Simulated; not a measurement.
# UHSE06/STO-3G run of SiNH4 (SMILES N[SiH2])

What is the electronic atomisation energy of SiNH4 at UHSE06/STO-3G? 

The results are computed with an electronic-structure code.

45 further runs of the same task are left out: 45 set aside as unsound or not needed.

## Step 1: The molecule

SiNH4: 6 atoms, total charge 0, spin state doublet. As SMILES, `N[SiH2]`. Geometry: relaxed at PBE0-D4/def2-TZVP. This is one conformer, not always the lowest.

Bond lengths: N1–Si2 1.725 Å, N1–H3 1.008 Å, N1–H4 1.008 Å, Si2–H5 1.493 Å, Si2–H6 1.493 Å. Angles: N1–Si2–H5 107.3°, N1–Si2–H6 107.3°, Si2–N1–H3 119.9°, Si2–N1–H4 119.9°, H5–Si2–H6 110.5°, H3–N1–H4 110.9°.

## Step 2: The energy at UHSE06/STO-3G

Contents of job.yaml:

```yaml
crystal:
  periodic: [false, false, false]
  atoms:
    - symbol: N
      position_ang: [-0.062300, -0.863500, 0.020900]
    - symbol: Si
      position_ang: [0.307400, 0.815300, 0.161600]
    - symbol: H
      position_ang: [0.565000, -1.475900, -0.476400]
    - symbol: H
      position_ang: [-0.503600, -1.346500, 0.787600]
    - symbol: H
      position_ang: [0.657400, 1.307800, -1.204100]
    - symbol: H
      position_ang: [-0.921600, 1.498900, 0.664300]
basis:
  gaussian:
    orbitals: STO-3G
magnetization:
  spin_polarized: true
  initial_magnetization: 1
accuracy: high
hamiltonian:
  xc: {name: HSE06}
```

Command:

```
dft run job.yaml --threads 1 --pin off --max-ram 2610MiB --events-out events.jsonl --progress --plain --runs-dir runs
```

The log of the run:

```text
Warning: RAYON_NUM_THREADS=1 ignored (pool sized by the plan → 1); use --threads N
Functional definition: HSE06
  name "HSE06"
  parameter a = 0.25
  parameter omega = 0.11/bohr
  exchange = pbe_x - a*pbe_x_sr(omega) + a*exact_x_sr(omega)
  correlation = pbe_c
312 factors; integrals over basis functions are off by at most 1.1e-8 eV
59 factors; integrals over basis functions are off by at most 5.8e-10 eV
mean field evaluation 1: about -9313.5345 eV, gradient 1.3e1 eV
mean field evaluation 2: about -9312.5171 eV, gradient 1.8e1 eV
mean field evaluation 4: about -9314.5540 eV, gradient 3.1e-1 eV
mean field evaluation 8: about -9314.5304 eV, gradient 2.6e-3 eV
mean field evaluation 16: about -9314.5304 eV, gradient 8.6e-8 eV
mean field -9314.53040225 eV, -342.3026786673 hartree, gradient 8.3e-8 eV, S^2 0.750654; 0 other end points of the search recorded, 0 dependent functions left out
reference -9314.53040424 eV, -342.3026787404 hartree; 13, 12 occupied and 5, 6 virtual orbitals, 312 factors
Total energy: -9314.53040424 eV, -342.3026787404 hartree
```

It took 1.9 s on 1 thread of Arm Neoverse V2, shared host; peak memory 0.13 GiB.

## Step 3: The H atom, same level

Contents of in.yaml:

```yaml
crystal:
  periodic: [false, false, false]
  atoms:
    - {symbol: H, position_ang: [0.000000, 0.000000, 0.000000]}
basis:
  gaussian: {orbitals: STO-3G}
magnetization: {spin_polarized: true, initial_magnetization: 1}
hamiltonian: {xc: hse06}
accuracy: high
```

Run the same way, it converges to -0.46620 Eh (log not shown).

## Step 4: The N atom, same level

Contents of in.yaml:

```yaml
basis:
  gaussian:
    orbitals: STO-3G
crystal:
  periodic: [false, false, false]
  atoms:
    - {symbol: N, position_ang: [0.000000, 0.000000, 0.000000]}
magnetization:
  spin_polarized: true
  initial_magnetization: 3
hamiltonian:
  xc: {name: HSE06}
accuracy: high
```

Run the same way, it converges to -53.83615 Eh (log not shown).

## Step 5: The Si atom at the same level

Contents of input.yaml:

```yaml
crystal:
  periodic: [false, false, false]
  atoms:
    - {symbol: Si, position_ang: [0.000000, 0.000000, 0.000000]}
basis:
  gaussian:
    orbitals: STO-3G
magnetization:
  spin_polarized: true
  initial_magnetization: 2
hamiltonian:
  xc: {name: HSE06}
accuracy: high
```

Run the same way, it converges to -285.81686 Eh (log not shown).

## Step 6: Outcome

Level: UHSE06/STO-3G.

| quantity | value |
| --- | --- |
| molecule: total energy | -342.30268 Eh |
| molecule: ⟨S²⟩ | 0.751 |
| H atom: total energy | -0.46620 Eh |
| H atom: ⟨S²⟩ | 0.750 |
| N atom: total energy | -53.83615 Eh |
| N atom: ⟨S²⟩ | 3.750 |
| Si atom: total energy | -285.81686 Eh |
| Si atom: ⟨S²⟩ | 2.000 |
| electronic atomisation energy | 21.357 eV |

What this shows: Taking the molecule apart into free atoms costs 21.36 eV (493 kcal/mol), before zero-point energy and without spin-orbit coupling. In a minimal basis such a difference can be off by several eV, whatever the method.
